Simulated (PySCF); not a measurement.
# Solver options tried on SiSe, part 3 of 3

PySCF 2.14.0; each run moves one setting of the base script, with the edits that it forces. The steps go on from the part before.

## 6. Initial guess random

Run 4 changes initial guess: minao → random.

The input, input.py:

```python
from pyscf import gto, scf, mcscf

mol = gto.M(
    atom='Si 0 0 0; Se 0 0 2.23',
    basis='cc-pvdz',
    charge=0,
    spin=0,
    symmetry=True,
    verbose=4,
)
mf = scf.ROHF(mol)
mf.init_guess = 'random'
mf.kernel()
mc = mcscf.CASCI(mf, 6, 8)
mc.kernel()
mc.analyze()
mf.dip_moment()
print('orbital energies (hartree):', mf.mo_energy[..., max(0, mol.nelec[1]-3):mol.nelec[0]+3].round(4))
```

Launch:

```
OMP_NUM_THREADS=1 python input.py
```

Log:

```text
[... 32 set-up lines left out, the same as in an earlier log ...]
initial guess = random
[... 15 set-up lines left out, the same as in an earlier log ...]
init E= -2687.69656545289
HOMO (A1) = -0.266452149964259  LUMO (E1y) = -0.0358854504346552
cycle= 1 E= -2688.66117609223  delta_E= -0.965  |g|= 0.406  |ddm|= 0.899
HOMO (E1y) = -0.293185439412485  LUMO (E1y) = -0.037584364691019
cycle= 2 E= -2688.66880542195  delta_E= -0.00763  |g|= 0.443  |ddm|= 0.741
HOMO (E1y) = -0.338320697481897  LUMO (E1y) = -0.00244806009677689
cycle= 3 E= -2688.7475734256  delta_E= -0.0788  |g|= 0.028  |ddm|= 0.342
HOMO (E1y) = -0.343544572978739  LUMO (E1y) = 0.00774995453072991
cycle= 4 E= -2688.74820370402  delta_E= -0.00063  |g|= 0.00832  |ddm|= 0.0492
HOMO (E1y) = -0.344282118989445  LUMO (E1y) = 0.00653154100745368
cycle= 5 E= -2688.74825595693  delta_E= -5.23e-05  |g|= 0.00297  |ddm|= 0.0129
HOMO (E1y) = -0.343545983893797  LUMO (E1y) = 0.00629602113197136
cycle= 6 E= -2688.7482635157  delta_E= -7.56e-06  |g|= 0.0014  |ddm|= 0.00467
HOMO (E1y) = -0.343584962752325  LUMO (E1y) = 0.00615023544116566
cycle= 7 E= -2688.74826624184  delta_E= -2.73e-06  |g|= 0.000322  |ddm|= 0.00383
HOMO (E1y) = -0.343531039843735  LUMO (E1y) = 0.00616976689067816
cycle= 8 E= -2688.74826642904  delta_E= -1.87e-07  |g|= 3.04e-05  |ddm|= 0.00125
HOMO (E1y) = -0.343532759644844  LUMO (E1y) = 0.00617565786136176
cycle= 9 E= -2688.74826642957  delta_E= -5.24e-10  |g|= 6.24e-06  |ddm|= 4.24e-05
HOMO (E1y) = -0.343534139957744  LUMO (E1y) = 0.00617570409374379
Extra cycle  E= -2688.74826642959  delta_E= -2.36e-11  |g|= 2.53e-06  |ddm|= 9.63e-06
converged SCF energy = -2688.74826642959
Symmetries of active orbitals: A1 A1 E1x E1y E1x E1y
Active space CI wfn symmetry = A1

******** <class 'pyscf.mcscf.casci_symm.SymAdaptedCASCI'> ********
CAS (4e+4e, 6o), ncore = 20, nvir = 19
natorb = False
canonicalization = True
sorting_mo_energy = False
******** <class 'pyscf.fci.direct_spin1_symm.FCISolver'> ********
max. cycles = 200
conv_tol = 1e-08
davidson only = False
linear dependence = 1e-12
level shift = 0.001
max iter space = 12
nroots = 1
pspace_size = 400
spin = None
Input CI wfn symmetry = A1
Density matrix diagonal elements [1.98245951 1.98513632 1.94128716 1.94128716 0.07491492 0.07491492]
CASCI converged
CASCI E = -2688.78343572257  E(CI) = -11.3797722896693  S^2 = 0.0000000
Natural occ [1.99882183 1.968774   1.94238784 1.94238784 0.07381425 0.07381425]
Natural orbital (expansion on meta-Lowdin AOs) in CAS space
               #1        #2        #3        #4        #5
0 Si 1s          0.00001  -0.00012  -0.00000   0.00000  -0.00000
0 Si 2s          0.00593   0.01388  -0.00000  -0.00000   0.00000
0 Si 3s          0.26110   0.83160  -0.00000  -0.00000  -0.00000
0 Si 4s         -0.05495   0.02557  -0.00000   0.00000   0.00000
0 Si 2px         0.00000   0.00000  -0.00084  -0.00000  -0.00100
0 Si 2py         0.00000   0.00000  -0.00000  -0.00084   0.00000
0 Si 2pz        -0.00057  -0.00028   0.00000  -0.00000   0.00000
0 Si 3px        -0.00000   0.00000   0.47130  -0.00000   0.86648
0 Si 3py         0.00000  -0.00000   0.00000   0.47130   0.00000
0 Si 3pz         0.37519  -0.51732  -0.00000   0.00000  -0.00000
0 Si 4px         0.00000   0.00000   0.01569   0.00000   0.15803
0 Si 4py         0.00000  -0.00000   0.00000   0.01569   0.00000
0 Si 4pz        -0.04786   0.01575  -0.00000   0.00000   0.00000
0 Si 3dxy       -0.00000  -0.00000  -0.00000   0.00000   0.00000
0 Si 3dyz        0.00000  -0.00000   0.00000   0.07469   0.00000
0 Si 3dz^2       0.05959  -0.03077  -0.00000   0.00000   0.00000
0 Si 3dxz        0.00000   0.00000   0.07469   0.00000  -0.04024
0 Si 3dx2-y2    -0.00000  -0.00000  -0.00000   0.00000   0.00000
1 Se 1s          0.00037   0.00030  -0.00000  -0.00000   0.00000
1 Se 2s         -0.00156  -0.00131   0.00000  -0.00000  -0.00000
1 Se 3s         -0.00126  -0.00014  -0.00000   0.00000   0.00000
1 Se 4s         -0.36195  -0.16958   0.00000  -0.00000  -0.00000
1 Se 5s         -0.03893   0.00945   0.00000  -0.00000  -0.00000
1 Se 2px        -0.00000   0.00000   0.00088  -0.00000  -0.00063
1 Se 2py         0.00000   0.00000  -0.00000   0.00088  -0.00000
1 Se 2pz        -0.00089   0.00038  -0.00000  -0.00000   0.00000
1 Se 3px         0.00000   0.00000  -0.00398   0.00000   0.00205
1 Se 3py        -0.00000   0.00000   0.00000  -0.00398  -0.00000
1 Se 3pz         0.00413  -0.00081  -0.00000   0.00000   0.00000
1 Se 4px        -0.00000  -0.00000   0.87691  -0.00000  -0.46606
1 Se 4py         0.00000   0.00000  -0.00000   0.87691  -0.00000
1 Se 4pz        -0.80317   0.09920   0.00000  -0.00000   0.00000
1 Se 5px         0.00000  -0.00000   0.01529   0.00000  -0.06472
1 Se 5py        -0.00000   0.00000  -0.00000   0.01529  -0.00000
1 Se 5pz         0.03204   0.00203  -0.00000   0.00000  -0.00000
1 Se 3dxy        0.00000  -0.00000   0.00000   0.00000   0.00000
1 Se 3dyz        0.00000   0.00000  -0.00000   0.00073   0.00000
1 Se 3dz^2      -0.00231  -0.00004   0.00000   0.00000  -0.00000
1 Se 3dxz        0.00000   0.00000   0.00073   0.00000   0.00143
1 Se 3dx2-y2     0.00000   0.00000  -0.00000   0.00000   0.00000
1 Se 4dxy       -0.00000   0.00000   0.00000  -0.00000  -0.00000
1 Se 4dyz        0.00000  -0.00000  -0.00000  -0.05319   0.00000
1 Se 4dz^2       0.05919  -0.00896   0.00000  -0.00000   0.00000
1 Se 4dxz       -0.00000   0.00000  -0.05319  -0.00000  -0.03474
1 Se 4dx2-y2    -0.00000  -0.00000   0.00000   0.00000  -0.00000
               #6
0 Si 1s          0.00000
0 Si 2s          0.00000
0 Si 3s         -0.00000
0 Si 4s          0.00000
0 Si 2px        -0.00000
0 Si 2py        -0.00100
0 Si 2pz        -0.00000
0 Si 3px         0.00000
0 Si 3py         0.86648
0 Si 3pz         0.00000
0 Si 4px         0.00000
0 Si 4py         0.15803
0 Si 4pz         0.00000
0 Si 3dxy        0.00000
0 Si 3dyz       -0.04024
0 Si 3dz^2       0.00000
0 Si 3dxz        0.00000
0 Si 3dx2-y2    -0.00000
1 Se 1s         -0.00000
1 Se 2s         -0.00000
1 Se 3s          0.00000
1 Se 4s         -0.00000
1 Se 5s         -0.00000
1 Se 2px        -0.00000
1 Se 2py        -0.00063
1 Se 2pz        -0.00000
1 Se 3px        -0.00000
1 Se 3py         0.00205
1 Se 3pz        -0.00000
1 Se 4px        -0.00000
1 Se 4py        -0.46606
1 Se 4pz        -0.00000
1 Se 5px        -0.00000
1 Se 5py        -0.06472
1 Se 5pz         0.00000
1 Se 3dxy       -0.00000
1 Se 3dyz        0.00143
1 Se 3dz^2       0.00000
1 Se 3dxz       -0.00000
1 Se 3dx2-y2    -0.00000
1 Se 4dxy       -0.00000
1 Se 4dyz       -0.03474
1 Se 4dz^2      -0.00000
1 Se 4dxz        0.00000
1 Se 4dx2-y2     0.00000
<mo_coeff-mcscf|mo_coeff-hf>  1      1        1.00000000
<mo_coeff-mcscf|mo_coeff-hf>  2      2        1.00000000
<mo_coeff-mcscf|mo_coeff-hf>  3      3        1.00000000
<mo_coeff-mcscf|mo_coeff-hf>  4      4        1.00000000
<mo_coeff-mcscf|mo_coeff-hf>  5      5        1.00000000
<mo_coeff-mcscf|mo_coeff-hf>  6      6        1.00000000
<mo_coeff-mcscf|mo_coeff-hf>  7      7        0.99999993
<mo_coeff-mcscf|mo_coeff-hf>  8      8        0.99999993
<mo_coeff-mcscf|mo_coeff-hf>  9      9        0.99999999
<mo_coeff-mcscf|mo_coeff-hf>  10     10       0.99999999
<mo_coeff-mcscf|mo_coeff-hf>  11     11       0.99999966
<mo_coeff-mcscf|mo_coeff-hf>  12     12       1.00000000
<mo_coeff-mcscf|mo_coeff-hf>  13     13       1.00000000
<mo_coeff-mcscf|mo_coeff-hf>  14     14       0.99999966
<mo_coeff-mcscf|mo_coeff-hf>  15     15       0.99999993
<mo_coeff-mcscf|mo_coeff-hf>  16     16       0.99999999
<mo_coeff-mcscf|mo_coeff-hf>  17     17       0.99999999
<mo_coeff-mcscf|mo_coeff-hf>  18     18       1.00000000
<mo_coeff-mcscf|mo_coeff-hf>  19     19       1.00000000
<mo_coeff-mcscf|mo_coeff-hf>  20     20       0.99999993
<mo_coeff-mcscf|mo_coeff-hf>  21     21       1.00000000
<mo_coeff-mcscf|mo_coeff-hf>  22     22       1.00000000
<mo_coeff-mcscf|mo_coeff-hf>  23     23       1.00000000
<mo_coeff-mcscf|mo_coeff-hf>  24     24       1.00000000
<mo_coeff-mcscf|mo_coeff-hf>  25     25       1.00000000
<mo_coeff-mcscf|mo_coeff-hf>  26     26       1.00000000
<mo_coeff-mcscf|mo_coeff-hf>  27     27       0.99954773
<mo_coeff-mcscf|mo_coeff-hf>  28     28       0.99423679
<mo_coeff-mcscf|mo_coeff-hf>  29     29       0.99307707
<mo_coeff-mcscf|mo_coeff-hf>  30     30       0.99646359
<mo_coeff-mcscf|mo_coeff-hf>  31     31       0.99646359
<mo_coeff-mcscf|mo_coeff-hf>  32     32       0.99629162
<mo_coeff-mcscf|mo_coeff-hf>  33     33       0.99629162
<mo_coeff-mcscf|mo_coeff-hf>  34     34       0.99944220
<mo_coeff-mcscf|mo_coeff-hf>  35     35       0.99944220
<mo_coeff-mcscf|mo_coeff-hf>  36     36       0.99690396
<mo_coeff-mcscf|mo_coeff-hf>  37     37       0.99981408
<mo_coeff-mcscf|mo_coeff-hf>  38     38       0.99981408
<mo_coeff-mcscf|mo_coeff-hf>  39     39       0.99807678
<mo_coeff-mcscf|mo_coeff-hf>  40     40       0.99944220
<mo_coeff-mcscf|mo_coeff-hf>  41     41       0.99944220
<mo_coeff-mcscf|mo_coeff-hf>  42     42       0.99860584
<mo_coeff-mcscf|mo_coeff-hf>  43     43       0.99939763
<mo_coeff-mcscf|mo_coeff-hf>  44     44       0.99939763
<mo_coeff-mcscf|mo_coeff-hf>  45     45       0.99970143
** Largest CI components **
  [alpha occ-orbitals] [beta occ-orbitals]            CI coefficient
  [0 1 2 3]            [0 1 2 3]                      -0.961296490156
  [0 1 3 4]            [0 1 3 4]                       0.110621781610
  [0 1 2 5]            [0 1 2 5]                       0.110621781610
 ** Mulliken pop on meta-lowdin orthogonal AOs  **
 ** Mulliken pop  **
pop of  0 Si 1s           2.00000
pop of  0 Si 2s           1.99996
pop of  0 Si 3s           1.78078
pop of  0 Si 4s           0.00763
pop of  0 Si 2px          2.00000
pop of  0 Si 2py          2.00000
pop of  0 Si 2pz          2.00000
pop of  0 Si 3px          0.48688
pop of  0 Si 3py          0.48688
pop of  0 Si 3pz          0.97818
pop of  0 Si 4px          0.00232
pop of  0 Si 4py          0.00232
pop of  0 Si 4pz          0.00642
pop of  0 Si 3dxy         0.00000
pop of  0 Si 3dyz         0.01097
pop of  0 Si 3dz^2        0.01251
pop of  0 Si 3dxz         0.01097
pop of  0 Si 3dx2-y2      0.00000
pop of  1 Se 1s           2.00000
pop of  1 Se 2s           1.99998
pop of  1 Se 3s           1.99983
pop of  1 Se 4s           1.82711
pop of  1 Se 5s           0.00353
pop of  1 Se 2px          2.00000
pop of  1 Se 2py          2.00000
pop of  1 Se 2pz          2.00000
pop of  1 Se 3px          1.99997
pop of  1 Se 3py          1.99997
pop of  1 Se 3pz          1.99996
pop of  1 Se 4px          1.50972
pop of  1 Se 4py          1.50972
pop of  1 Se 4pz          1.34022
pop of  1 Se 5px          0.00079
pop of  1 Se 5py          0.00079
pop of  1 Se 5pz          0.00276
pop of  1 Se 3dxy         1.99997
pop of  1 Se 3dyz         1.99995
pop of  1 Se 3dz^2        1.99991
pop of  1 Se 3dxz         1.99995
pop of  1 Se 3dx2-y2      1.99997
pop of  1 Se 4dxy         0.00003
pop of  1 Se 4dyz         0.00561
pop of  1 Se 4dz^2        0.00881
pop of  1 Se 4dxz         0.00561
pop of  1 Se 4dx2-y2      0.00003
 ** Mulliken atomic charges  **
charge of    0Si =      0.21418
charge of    1Se =     -0.21418
Mulliken spin population analysis on meta-Lowdin AOs:
 ** Mulliken pop on meta-lowdin orthogonal AOs  **
 ** Mulliken pop  **
pop of  0 Si 1s           0.00000
pop of  0 Si 2s           0.00000
pop of  0 Si 3s           0.00000
pop of  0 Si 4s           0.00000
pop of  0 Si 2px          0.00000
pop of  0 Si 2py          0.00000
pop of  0 Si 2pz         -0.00000
pop of  0 Si 3px         -0.00000
pop of  0 Si 3py         -0.00000
pop of  0 Si 3pz          0.00000
pop of  0 Si 4px         -0.00000
pop of  0 Si 4py         -0.00000
pop of  0 Si 4pz          0.00000
pop of  0 Si 3dxy         0.00000
pop of  0 Si 3dyz         0.00000
pop of  0 Si 3dz^2        0.00000
pop of  0 Si 3dxz         0.00000
pop of  0 Si 3dx2-y2      0.00000
pop of  1 Se 1s           0.00000
pop of  1 Se 2s           0.00000
pop of  1 Se 3s           0.00000
pop of  1 Se 4s          -0.00000
pop of  1 Se 5s           0.00000
pop of  1 Se 2px          0.00000
pop of  1 Se 2py         -0.00000
pop of  1 Se 2pz          0.00000
pop of  1 Se 3px         -0.00000
pop of  1 Se 3py         -0.00000
pop of  1 Se 3pz          0.00000
pop of  1 Se 4px          0.00000
pop of  1 Se 4py          0.00000
pop of  1 Se 4pz          0.00000
pop of  1 Se 5px          0.00000
pop of  1 Se 5py         -0.00000
pop of  1 Se 5pz         -0.00000
pop of  1 Se 3dxy         0.00000
pop of  1 Se 3dyz        -0.00000
pop of  1 Se 3dz^2        0.00000
pop of  1 Se 3dxz         0.00000
pop of  1 Se 3dx2-y2     -0.00000
pop of  1 Se 4dxy         0.00000
pop of  1 Se 4dyz        -0.00000
pop of  1 Se 4dz^2       -0.00000
pop of  1 Se 4dxz        -0.00000
pop of  1 Se 4dx2-y2      0.00000
 ** Mulliken atomic charges  **
charge of    0Si =     14.00000
charge of    1Se =     34.00000
spop of 0 Si 1s         0.00000
spop of 0 Si 2s         0.00000
spop of 0 Si 3s         0.00000
spop of 0 Si 4s         0.00000
spop of 0 Si 2px        0.00000
spop of 0 Si 2py        0.00000
spop of 0 Si 2pz       -0.00000
spop of 0 Si 3px       -0.00000
spop of 0 Si 3py       -0.00000
spop of 0 Si 3pz        0.00000
spop of 0 Si 4px       -0.00000
spop of 0 Si 4py       -0.00000
spop of 0 Si 4pz        0.00000
spop of 0 Si 3dxy       0.00000
spop of 0 Si 3dyz       0.00000
spop of 0 Si 3dz^2      0.00000
spop of 0 Si 3dxz       0.00000
spop of 0 Si 3dx2-y2    0.00000
spop of 1 Se 1s         0.00000
spop of 1 Se 2s         0.00000
spop of 1 Se 3s         0.00000
spop of 1 Se 4s        -0.00000
spop of 1 Se 5s         0.00000
spop of 1 Se 2px        0.00000
spop of 1 Se 2py       -0.00000
spop of 1 Se 2pz        0.00000
spop of 1 Se 3px       -0.00000
spop of 1 Se 3py       -0.00000
spop of 1 Se 3pz        0.00000
spop of 1 Se 4px        0.00000
spop of 1 Se 4py        0.00000
spop of 1 Se 4pz        0.00000
spop of 1 Se 5px        0.00000
spop of 1 Se 5py       -0.00000
spop of 1 Se 5pz       -0.00000
spop of 1 Se 3dxy       0.00000
spop of 1 Se 3dyz      -0.00000
spop of 1 Se 3dz^2      0.00000
spop of 1 Se 3dxz       0.00000
spop of 1 Se 3dx2-y2   -0.00000
spop of 1 Se 4dxy       0.00000
spop of 1 Se 4dyz      -0.00000
spop of 1 Se 4dz^2     -0.00000
spop of 1 Se 4dxz      -0.00000
spop of 1 Se 4dx2-y2    0.00000
Mulliken atomic spins:
spin of  0Si =     -0.00000
spin of  1Se =      0.00000
Dipole moment(X, Y, Z, Debye):  0.00000,  0.00000, -2.85144
orbital energies (hartree): [-0.372  -0.3435 -0.3435  0.0062  0.0062  0.141 ]
```

Run time: 0.98 s. Hardware: 1 thread of Arm Neoverse V2, shared host.

Outcome: E(SCF) = -2688.748266 Eh (no change), 9 cycles, E(CAS) − E(SCF) = -0.03517 Eh, μ = 2.85 D (of the SCF density).

Natural occupations of the active orbitals: 2.00, 1.97, 1.94, 1.94, 0.07, 0.07. All lie within 0.1 of a whole number.

## 7. All runs together

What follows sums up all 3 parts.

```csv
run,E(SCF) (hartree),from base (eV),cycles,SCF dipole (D),after the SCF
base,-2688.748266,0,9,2.85,CASCI correlation -0.957 eV
point-group symmetry off,-2688.748266,0.0000,9,2.85,CASCI correlation -0.957 eV
level shift 1 hartree,-2688.748266,0.0000,30,2.85,CASCI correlation -0.957 eV
smearing width 0.01 hartree,-2688.748266,0.0000,9,2.85,n/a
initial guess random,-2688.748266,0.0000,9,2.85,CASCI correlation -0.957 eV
```

Wall time on 1 thread of Arm Neoverse V2, shared host, start-up included: base 1 s; point-group symmetry off 1 s; level shift 1 hartree 1.2 s; smearing width 0.01 hartree 0.81 s; initial guess random 0.98 s.

Distance from each run's final energy (log10 hartree) by cycle:

```csv
run,cycle 1,cycle 2,cycle 3,cycle 5,cycle 8,cycle 12
base,-1.1,-1.1,-3.2,-5.0,-9.3,done
point-group symmetry off,-1.1,-1.1,-3.2,-5.0,-9.3,done
level shift 1 hartree,-0.9,-1.5,-2.0,-2.6,-3.5,-4.5
smearing width 0.01 hartree,-1.1,-1.1,-3.2,-5.0,-9.3,done
initial guess random,-1.1,-1.1,-3.2,-5.0,-9.3,done
```

What this shows: With point-group symmetry off or level shift 1 hartree or smearing width 0.01 hartree or initial guess random the SCF ends at the base energy. PySCF falls back to minao for a guess that it doesn't know or can't read, so that run repeats the base. The base needs 9 cycles and the run with level shift 1 hartree needs 30.
